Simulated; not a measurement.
**C2H10AlBSi2: molecular dynamics**

Aim: follow the molecule's vibrations and see whether its bonds hold. The start is relaxed first. Runs: 72 steps of 0.5 fs under a Nosé-Hoover thermostat at 1500 K; 166 steps of 0.25 fs at constant energy, with velocities drawn for 200 K. SMILES of the start: [SiH3]B[CH]1C[SiH2][AlH]1.

All numbers below are computed with an electronic-structure code (UKS PBE0/STO-3G).

### Step 1. Starting point

Bond lengths (14 of 16 bonds, heavy atoms first): Si1–B2 1.986 Å, B2–C3 1.575 Å, C3–C4 1.608 Å, C4–Si5 1.856 Å, C3–Al6 2.013 Å, Si5–Al6 2.324 Å, Si1–H7 1.477 Å, Si1–H8 1.458 Å, Si1–H9 1.432 Å, B2–H10 1.178 Å, C3–H11 1.146 Å, C4–H12 1.064 Å, C4–H13 1.153 Å, Si5–H14 1.475 Å. Angles (14 of 30 angles, heavy atoms first): Si1–B2–C3 119.6°, B2–C3–C4 115.4°, B2–C3–Al6 113.9°, C4–C3–Al6 101.1°, C3–C4–Si5 100.0°, C4–Si5–Al6 83.6°, C3–Al6–Si5 75.2°, Si1–B2–H10 121.0°, C3–B2–H10 119.3°, B2–Si1–H7 107.4°, B2–Si1–H8 106.5°, B2–Si1–H9 107.8°, B2–C3–H11 110.4°, C4–C3–H11 107.5°.

Coordinates:

```xyz
16

Si   -0.3157   -2.5819   -1.0354
B    -0.9979   -0.9857   -0.0699
C     0.0082   -0.0642    0.7179
C     1.0921    0.7041   -0.1876
Si    0.7359    2.4594    0.3006
Al   -0.8714    1.4800    1.6644
H     0.6024   -2.1031   -2.0884
H    -1.4695   -3.2070   -1.6712
H     0.3236   -3.4330   -0.0774
H    -2.1521   -0.7578   -0.0146
H     0.5824   -0.6764    1.4988
H     2.0881    0.4067    0.0385
H     0.7431    0.6043   -1.2822
H     1.8409    3.0409    1.0854
H     0.1766    3.2732   -0.7626
H    -2.4097    1.8178    1.9281
```

### Step 2. Preparing the start

File input.yaml:

```yaml
crystal:
  periodic: [false, false, false]
  atoms:
    - { symbol: Si, position_ang: [-0.3157, -2.5819, -1.0354] }
    - { symbol: B, position_ang: [-0.9979, -0.9857, -0.0699] }
    - { symbol: C, position_ang: [0.0082, -0.0642, 0.7179] }
    - { symbol: C, position_ang: [1.0921, 0.7041, -0.1876] }
    - { symbol: Si, position_ang: [0.7359, 2.4594, 0.3006] }
    - { symbol: Al, position_ang: [-0.8714, 1.48, 1.6644] }
    - { symbol: H, position_ang: [0.6024, -2.1031, -2.0884] }
    - { symbol: H, position_ang: [-1.4695, -3.207, -1.6712] }
    - { symbol: H, position_ang: [0.3236, -3.433, -0.0774] }
    - { symbol: H, position_ang: [-2.1521, -0.7578, -0.0146] }
    - { symbol: H, position_ang: [0.5824, -0.6764, 1.4988] }
    - { symbol: H, position_ang: [2.0881, 0.4067, 0.0385] }
    - { symbol: H, position_ang: [0.7431, 0.6043, -1.2822] }
    - { symbol: H, position_ang: [1.8409, 3.0409, 1.0854] }
    - { symbol: H, position_ang: [0.1766, 3.2732, -0.7626] }
    - { symbol: H, position_ang: [-2.4097, 1.8178, 1.9281] }
magnetization:
  spin_polarized: true
basis:
  gaussian: { orbitals: STO-3G }
hamiltonian:
  xc: pbe0
relax:
  f_tol: 0.02
  max_steps: 40
```

Run with:

```bash
$ dft run input.yaml --threads 1 --pin off --max-ram 2048MiB --backend cpu --events-out ev --progress --plain --runs-dir out
```

The program printed, shortened:

```text
Warning: RAYON_NUM_THREADS=1 ignored (pool sized by the plan → 1); use --threads N
[...]
Functional definition: PBE0
[...]
713 factors; integrals over basis functions are off by at most 2.5e-5 eV
[...]
mean field -24954.45268351 eV, -917.0592213834 hartree, gradient 1.4e-5 eV, S^2 0.000000; 0 other end points of the search recorded, 0 dependent functions left out
[...]
reference -24954.45270489 eV, -917.0592221693 hartree; 34, 34 occupied and 18, 18 virtual orbitals, 713 factors
relax step   1: F+E_penalty+E_count = -24954.45268351 eV  Δ(F+E_penalty+E_count) = +0.000e0 eV  max|allowed force component| = 3.576e0 eV/Å  Δτ_max = 0.0000 Å  (26 SCF iters, accepted)
[...]
relax step   5: F+E_penalty+E_count = -24955.71609198 eV  Δ(F+E_penalty+E_count) = -4.448e-2 eV  max|allowed force component| = 5.122e-1 eV/Å  Δτ_max = 0.1981 Å  (25 SCF iters, accepted)
[...]
relax step   9: F+E_penalty+E_count = -24955.90704811 eV  Δ(F+E_penalty+E_count) = -3.100e-2 eV  max|allowed force component| = 2.417e-1 eV/Å  Δτ_max = 0.2000 Å  (25 SCF iters, accepted)
[...]
relax step  13: F+E_penalty+E_count = -24956.04423854 eV  Δ(F+E_penalty+E_count) = -6.035e-2 eV  max|allowed force component| = 6.915e-1 eV/Å  Δτ_max = 0.1950 Å  (26 SCF iters, accepted)
[...]
relax step  17: F+E_penalty+E_count = -24956.39268172 eV  Δ(F+E_penalty+E_count) = -8.298e-2 eV  max|allowed force component| = 3.667e-1 eV/Å  Δτ_max = 0.1998 Å  (27 SCF iters, accepted)
relax step  18: F+E_penalty+E_count = -24956.45355287 eV  Δ(F+E_penalty+E_count) = -6.087e-2 eV  max|allowed force component| = 3.745e-1 eV/Å  Δτ_max = 0.1975 Å  (27 SCF iters, accepted)
relax step  19: F+E_penalty+E_count = -24956.50783487 eV  Δ(F+E_penalty+E_count) = -5.428e-2 eV  max|allowed force component| = 2.539e-1 eV/Å  Δτ_max = 0.1932 Å  (27 SCF iters, accepted)
```

### Step 3. More of the same log: start relaxed

The log, continued:

```text
relax step  20: F+E_penalty+E_count = -24956.52540586 eV  Δ(F+E_penalty+E_count) = -1.757e-2 eV  max|allowed force component| = 3.397e-1 eV/Å  Δτ_max = 0.1948 Å  (28 SCF iters, accepted)
relax step  21: F+E_penalty+E_count = -24956.53385247 eV  Δ(F+E_penalty+E_count) = -8.447e-3 eV  max|allowed force component| = 3.065e-1 eV/Å  Δτ_max = 0.0590 Å  (29 SCF iters, accepted)
relax step  22: F+E_penalty+E_count = -24956.55101722 eV  Δ(F+E_penalty+E_count) = -1.716e-2 eV  max|allowed force component| = 1.749e-1 eV/Å  Δτ_max = 0.1123 Å  (28 SCF iters, accepted)
relax step  23: F+E_penalty+E_count = -24956.56627593 eV  Δ(F+E_penalty+E_count) = -1.526e-2 eV  max|allowed force component| = 1.650e-1 eV/Å  Δτ_max = 0.1424 Å  (28 SCF iters, accepted)
relax step  24: F+E_penalty+E_count = -24956.57984229 eV  Δ(F+E_penalty+E_count) = -1.357e-2 eV  max|allowed force component| = 2.074e-1 eV/Å  Δτ_max = 0.1933 Å  (27 SCF iters, accepted)
relax step  25: F+E_penalty+E_count = -24956.58391995 eV  Δ(F+E_penalty+E_count) = -4.078e-3 eV  max|allowed force component| = 1.619e-1 eV/Å  Δτ_max = 0.1865 Å  (27 SCF iters, accepted)
[...]
717 factors; integrals over basis functions are off by at most 1.1e-4 eV
mean field -24956.58648006 eV, -917.1376369602 hartree, gradient 8.8e-6 eV, S^2 0.000000; 0 other end points of the search recorded, 0 dependent functions left out
the calculation of the forces begins
reference -24956.58650125 eV, -917.1376377391 hartree; 34, 34 occupied and 18, 18 virtual orbitals, 717 factors
relax step  26: F+E_penalty+E_count = -24956.58648006 eV  Δ(F+E_penalty+E_count) = -2.560e-3 eV  max|allowed force component| = 1.228e-1 eV/Å  Δτ_max = 0.0527 Å  (27 SCF iters, accepted)
these checks for a lower state are left out or cut short: starts, cluster_reference, orbital_swaps, neighbouring_geometries, increment
717 factors; integrals over basis functions are off by at most 1.1e-4 eV
mean field evaluation 192: about -24956.6550 eV, gradient 2.0e-2 eV
mean field -24956.58573574 eV, -917.1376096071 hartree, gradient 7.0e-6 eV, S^2 0.000000; 0 other end points of the search recorded, 0 dependent functions left out
the calculation of the forces begins
reference -24956.58575691 eV, -917.1376103852 hartree; 34, 34 occupied and 18, 18 virtual orbitals, 717 factors
relax step  27: F+E_penalty+E_count = -24956.58573574 eV  Δ(F+E_penalty+E_count) = +7.443e-4 eV  max|allowed force component| = 1.656e-1 eV/Å  Δτ_max = 0.0601 Å  (28 SCF iters, rejected (line search))
these checks for a lower state are left out or cut short: starts, cluster_reference, orbital_swaps, neighbouring_geometries, increment
717 factors; integrals over basis functions are off by at most 1.1e-4 eV
mean field -24956.58810561 eV, -917.1376966981 hartree, gradient 8.6e-6 eV, S^2 0.000000; 0 other end points of the search recorded, 0 dependent functions left out
the calculation of the forces begins
reference -24956.58812679 eV, -917.1376974765 hartree; 34, 34 occupied and 18, 18 virtual orbitals, 717 factors
relax step  28: F+E_penalty+E_count = -24956.58810561 eV  Δ(F+E_penalty+E_count) = -1.626e-3 eV  max|allowed force component| = 3.683e-2 eV/Å  Δτ_max = 0.0287 Å  (27 SCF iters, accepted)
these checks for a lower state are left out or cut short: starts, cluster_reference, orbital_swaps, neighbouring_geometries, increment
717 factors; integrals over basis functions are off by at most 1.1e-4 eV
mean field -24956.58833968 eV, -917.1377053000 hartree, gradient 8.3e-6 eV, S^2 0.000000; 0 other end points of the search recorded, 0 dependent functions left out
the calculation of the forces begins
reference -24956.58836084 eV, -917.1377060779 hartree; 34, 34 occupied and 18, 18 virtual orbitals, 717 factors
relax step  29: F+E_penalty+E_count = -24956.58833968 eV  Δ(F+E_penalty+E_count) = -2.341e-4 eV  max|allowed force component| = 8.585e-2 eV/Å  Δτ_max = 0.0395 Å  (28 SCF iters, accepted)
these checks for a lower state are left out or cut short: starts, cluster_reference, orbital_swaps, neighbouring_geometries, increment
717 factors; integrals over basis functions are off by at most 1.1e-4 eV
mean field -24956.58856553 eV, -917.1377136000 hartree, gradient 6.6e-6 eV, S^2 0.000000; 0 other end points of the search recorded, 0 dependent functions left out
the calculation of the forces begins
reference -24956.58858669 eV, -917.1377143776 hartree; 34, 34 occupied and 18, 18 virtual orbitals, 717 factors
relax step  30: F+E_penalty+E_count = -24956.58856553 eV  Δ(F+E_penalty+E_count) = -2.259e-4 eV  max|allowed force component| = 2.573e-2 eV/Å  Δτ_max = 0.0065 Å  (23 SCF iters, accepted)
these checks for a lower state are left out or cut short: starts, cluster_reference, orbital_swaps, neighbouring_geometries, increment
717 factors; integrals over basis functions are off by at most 1.1e-4 eV
mean field -24956.58867824 eV, -917.1377177418 hartree, gradient 1.1e-5 eV, S^2 0.000000; 0 other end points of the search recorded, 0 dependent functions left out
the calculation of the forces begins
reference -24956.58869939 eV, -917.1377185190 hartree; 34, 34 occupied and 18, 18 virtual orbitals, 717 factors
relax step  31: F+E_penalty+E_count = -24956.58867824 eV  Δ(F+E_penalty+E_count) = -1.127e-4 eV  max|allowed force component| = 1.319e-2 eV/Å  Δτ_max = 0.0130 Å  (23 SCF iters, accepted)
717 factors; integrals over basis functions are off by at most 1.1e-4 eV
mean field evaluation 224: about -24956.6581 eV, gradient 9.7e-2 eV
mean field -24956.58867824 eV, -917.1377177418 hartree, gradient 1.1e-5 eV, S^2 0.000000; 1 other end points of the search recorded, 0 dependent functions left out
the calculation of the forces begins
reference -24956.58869939 eV, -917.1377185190 hartree; 34, 34 occupied and 18, 18 virtual orbitals, 717 factors
Total energy: -24956.58869939 eV, -917.1377185190 hartree
Atom 0 at    -0.903528    -2.617146    -0.445322 Å, force    -0.001996     0.002735    -0.003778 eV/Å
Atom 1 at    -0.320908    -0.764529    -0.579742 Å, force    -0.013195     0.010879    -0.002781 eV/Å
Atom 2 at     0.851674    -0.196058     0.071015 Å, force     0.010060     0.002530    -0.004257 eV/Å
Atom 3 at     1.496260     1.202910    -0.158362 Å, force    -0.011645    -0.007834     0.006004 eV/Å
Atom 4 at     0.223976     2.472696     0.462217 Å, force     0.003748     0.002778     0.000339 eV/Å
Atom 5 at    -1.087075     0.652974     0.765226 Å, force     0.001452    -0.008622    -0.002645 eV/Å
Atom 6 at    -0.565801    -3.362738    -1.636911 Å, force    -0.000690    -0.000224     0.000060 eV/Å
Atom 7 at    -2.332389    -2.754188    -0.272361 Å, force    -0.000581    -0.000434     0.001273 eV/Å
Atom 8 at    -0.285358    -3.305028     0.664898 Å, force     0.003822    -0.003200     0.004809 eV/Å
Atom 9 at    -0.985155     0.018830    -1.216024 Å, force     0.005127    -0.006514    -0.003095 eV/Å
Atom 10 at     1.440516    -0.822909     0.758012 Å, force     0.003549    -0.002044     0.003700 eV/Å
Atom 11 at     2.452296     1.262930     0.375025 Å, force     0.002814    -0.000518     0.000761 eV/Å
Atom 12 at     1.715391     1.333532    -1.226346 Å, force    -0.003198     0.002575     0.002324 eV/Å
Atom 13 at     0.735234     3.183471     1.613983 Å, force     0.003153     0.002511    -0.000396 eV/Å
Atom 14 at    -0.092961     3.460163    -0.546612 Å, force    -0.001089     0.004855    -0.002058 eV/Å
Atom 15 at    -2.365173     0.212390     1.415705 Å, force    -0.001331     0.000527    -0.000262 eV/Å
Dipole moment:    -0.122798     0.479002     0.353425 e Å
```

Run time: 4.3 min. Hardware: 1 thread of Intel Xeon Platinum 8488C (Sapphire Rapids), shared host; peak memory 0.22 GiB.

Step by step, one in 2:

| step | energy from step 1 (eV) | largest force component (eV/Å) |
| --- | --- | --- |
| 1 | 0.0000 | 3.5763 |
| 3 | -1.1622 | 0.4190 |
| 5 | -1.2634 | 0.5122 |
| 7 | -1.3717 | 0.6309 |
| 9 | -1.4544 | 0.2417 |
| 11 | -1.4862 | 0.2789 |
| 13 | -1.5916 | 0.6915 |
| 15 | -1.7596 | 0.6706 |
| 17 | -1.9400 | 0.3667 |
| 19 | -2.0552 | 0.2539 |
| 21 | -2.0812 | 0.3065 |
| 23 | -2.1136 | 0.1650 |
| 25 | -2.1312 | 0.1619 |
| 27x | -2.1331 | 0.1656 |
| 29 | -2.1357 | 0.0858 |
| 31 | -2.1360 | 0.0132 |

Step 1 is the start. 1 step was tried and not accepted (27; marked x where the table lists them).

After: Bond lengths (14 of 17 bonds, heavy atoms first): Si1–B2 1.947 Å, B2–C3 1.457 Å, C3–C4 1.557 Å, C4–Si5 1.902 Å, B2–Al6 2.099 Å, C3–Al6 2.227 Å, Si5–Al6 2.263 Å, Si1–H7 1.446 Å, Si1–H8 1.446 Å, Si1–H9 1.445 Å, B2–H10 1.208 Å, C3–H11 1.101 Å, C4–H12 1.096 Å, C4–H13 1.098 Å. Angles (14 of 36 angles, heavy atoms first): Si1–B2–C3 125.6°, Si1–B2–Al6 119.3°, C3–B2–Al6 75.2°, B2–C3–C4 128.2°, B2–C3–Al6 65.6°, C4–C3–Al6 93.7°, C3–C4–Si5 106.0°, C4–Si5–Al6 83.9°, B2–Al6–C3 39.2°, B2–Al6–Si5 104.2°, C3–Al6–Si5 76.1°, Si1–B2–H10 119.3°, C3–B2–H10 115.1°, Al6–B2–H10 72.5°.

Pairs that crossed the distance rule for bonds on the way: came closer B2–Al6.

### Step 4. Run 1

72 steps of 0.5 fs under a Nosé-Hoover thermostat at 1500 K, from the relaxed start.

File input.yaml:

```yaml
crystal:
  periodic: [false, false, false]
  atoms:
    - { symbol: Si, position_ang: [-0.903528, -2.617146, -0.445322] }
    - { symbol: B, position_ang: [-0.320908, -0.764529, -0.579742] }
    - { symbol: C, position_ang: [0.851674, -0.196058, 0.071015] }
    - { symbol: C, position_ang: [1.49626, 1.20291, -0.158362] }
    - { symbol: Si, position_ang: [0.223976, 2.472696, 0.462217] }
    - { symbol: Al, position_ang: [-1.087075, 0.652974, 0.765226] }
    - { symbol: H, position_ang: [-0.565801, -3.362738, -1.636911] }
    - { symbol: H, position_ang: [-2.332389, -2.754188, -0.272361] }
    - { symbol: H, position_ang: [-0.285358, -3.305028, 0.664898] }
    - { symbol: H, position_ang: [-0.985155, 0.01883, -1.216024] }
    - { symbol: H, position_ang: [1.440516, -0.822909, 0.758012] }
    - { symbol: H, position_ang: [2.452296, 1.26293, 0.375025] }
    - { symbol: H, position_ang: [1.715391, 1.333532, -1.226346] }
    - { symbol: H, position_ang: [0.735234, 3.183471, 1.613983] }
    - { symbol: H, position_ang: [-0.092961, 3.460163, -0.546612] }
    - { symbol: H, position_ang: [-2.365173, 0.21239, 1.415705] }
magnetization:
  spin_polarized: true
basis:
  gaussian: { orbitals: STO-3G }
hamiltonian:
  xc: pbe0
md:
  timestep: 0.5
  n_steps: 72
  ensemble: nvt_nose_hoover
  temperature: 1500.0
  initial_velocities: maxwell_boltzmann
  seed: 753421
  nose_hoover: { tau: 20.0, chain_length: 5 }
```

Run with:

```bash
$ dft run input.yaml --threads 1 --pin off --max-ram 2048MiB --backend cpu --events-out ev --progress --plain --runs-dir out
```

The program printed, shortened:

```text
Warning: RAYON_NUM_THREADS=1 ignored (pool sized by the plan → 1); use --threads N
[...]
[... 1 set-up line as earlier in the session ...]
[...]
714 factors; integrals over basis functions are off by at most 3.4e-5 eV
[...]
mean field -24956.58865086 eV, -917.1377167359 hartree, gradient 1.2e-5 eV, S^2 0.000000; 0 other end points of the search recorded, 0 dependent functions left out
[...]
reference -24956.58867192 eV, -917.1377175096 hartree; 34, 34 occupied and 18, 18 virtual orbitals, 714 factors
md step     0: t =     0.00 fs  T =  1500.0 K  F+E_penalty+E_count = -24956.58865086 eV  E_kin = 2.714460 eV  conserved = -24953.87419089 eV  (26 SCF iters)
[...]
md step     8: t =     4.00 fs  T =   851.7 K  F+E_penalty+E_count = -24955.39685124 eV  E_kin = 1.541331 eV  conserved = -24953.86545026 eV  (28 SCF iters)
[...]
md step    16: t =     8.00 fs  T =   645.8 K  F+E_penalty+E_count = -24954.97096968 eV  E_kin = 1.168696 eV  conserved = -24953.86525080 eV  (29 SCF iters)
[...]
md step    24: t =    12.00 fs  T =   996.5 K  F+E_penalty+E_count = -24955.49800745 eV  E_kin = 1.803388 eV  conserved = -24953.87085393 eV  (29 SCF iters)
[...]
md step    32: t =    16.00 fs  T =   815.9 K  F+E_penalty+E_count = -24954.97011115 eV  E_kin = 1.476432 eV  conserved = -24953.86394158 eV  (29 SCF iters)
md step    33: t =    16.50 fs  T =   865.2 K  F+E_penalty+E_count = -24955.03551379 eV  E_kin = 1.565707 eV  conserved = -24953.86585692 eV  (29 SCF iters)
```

### Step 5. The output, continued: dynamics from the start

Output, continued, shortened:

```text
md step    34: t =    17.00 fs  T =   923.7 K  F+E_penalty+E_count = -24955.11479040 eV  E_kin = 1.671541 eV  conserved = -24953.86727483 eV  (29 SCF iters)
[...]
md step    43: t =    21.50 fs  T =   716.1 K  F+E_penalty+E_count = -24954.46192985 eV  E_kin = 1.295810 eV  conserved = -24953.86164085 eV  (28 SCF iters)
[...]
md step    52: t =    26.00 fs  T =   944.3 K  F+E_penalty+E_count = -24954.67327824 eV  E_kin = 1.708818 eV  conserved = -24953.86968603 eV  (30 SCF iters)
[...]
md step    61: t =    30.50 fs  T =  1049.5 K  F+E_penalty+E_count = -24954.70496361 eV  E_kin = 1.899148 eV  conserved = -24953.86934228 eV  (29 SCF iters)
[...]
md step    70: t =    35.00 fs  T =   779.3 K  F+E_penalty+E_count = -24954.06005820 eV  E_kin = 1.410295 eV  conserved = -24953.85982302 eV  (29 SCF iters)
[...]
Atom 6 at    -0.190288    -3.797645    -0.974216 Å, force     1.429734    -1.780315    -1.008833 eV/Å
Atom 7 at    -2.441567    -2.939671    -1.111365 Å, force     2.559859    -0.083264     1.283944 eV/Å
Atom 8 at    -1.192318    -3.193587     1.011207 Å, force     0.080596     0.147321    -0.715633 eV/Å
Atom 9 at    -1.387696    -0.291145    -0.931820 Å, force    -0.379217     1.136565    -0.960868 eV/Å
Atom 10 at     1.417832    -0.842550     0.508128 Å, force     0.527186     0.235403    -0.160212 eV/Å
Atom 11 at     2.399185     1.217844     0.585980 Å, force    -0.406591     0.172775     1.012885 eV/Å
Atom 12 at     2.103620     1.567013    -0.966662 Å, force    -0.843542     0.006764    -1.088639 eV/Å
Atom 13 at     0.705935     3.163960     1.782895 Å, force     0.256695     1.184799     0.754876 eV/Å
Atom 14 at    -0.255283     3.456356    -0.535518 Å, force     0.324145     1.192471    -0.143513 eV/Å
Atom 15 at    -1.934799     0.382542     1.728960 Å, force    -0.061110    -0.602315    -0.435070 eV/Å
Dipole moment:    -0.082044     0.357607     0.128237 e Å
```

It took 6.5 min on 1 thread of Intel Xeon Platinum 8488C (Sapphire Rapids), shared host; peak memory 0.22 GiB.

### Step 6. The trajectory

The trajectory, every 4 steps (energies from step 0):

| time (fs) | T (K) | potential energy change (meV/atom) | conserved energy change (meV/atom) |
| --- | --- | --- | --- |
| 0.0 | 1500 | 0.0 | 0.00 |
| 2.0 | 1124 | 43.1 | 0.52 |
| 4.0 | 852 | 74.5 | 0.55 |
| 6.0 | 843 | 76.6 | 0.31 |
| 8.0 | 646 | 101.1 | 0.56 |
| 10.0 | 681 | 99.7 | 0.61 |
| 12.0 | 997 | 68.2 | 0.21 |
| 14.0 | 912 | 84.2 | 0.45 |
| 16.0 | 816 | 101.2 | 0.64 |
| 18.0 | 1020 | 85.1 | 0.38 |
| 20.0 | 971 | 98.7 | 0.35 |
| 22.0 | 665 | 140.1 | 0.89 |
| 24.0 | 870 | 121.9 | 0.47 |
| 26.0 | 944 | 119.7 | 0.28 |
| 28.0 | 642 | 159.2 | 1.07 |
| 30.0 | 986 | 123.7 | 0.33 |
| 32.0 | 995 | 127.8 | 0.50 |
| 34.0 | 727 | 162.3 | 0.97 |
| 36.0 | 961 | 139.2 | 0.57 |

time (fs), T (K) and a bar:
```
      0.0       1500 ##############################
      1.5       1261 ######################
      3.0        912 ##########
      4.5        857 ########
      6.5        806 ######
      8.0        646 #
      9.5        625 
     11.0        852 ########
     12.5       1025 ##############
     14.0        912 ##########
     15.5        792 ######
     17.0        924 ##########
     19.0       1049 ###############
     20.5        891 #########
     22.0        665 #
     23.5        779 #####
     25.0        997 #############
     26.5        852 ########
     28.0        642 #
     29.5        888 #########
     31.5       1049 ###############
     33.0        838 #######
     34.5        730 ####
     36.0        961 ############
```

[end of part 1 of 2]
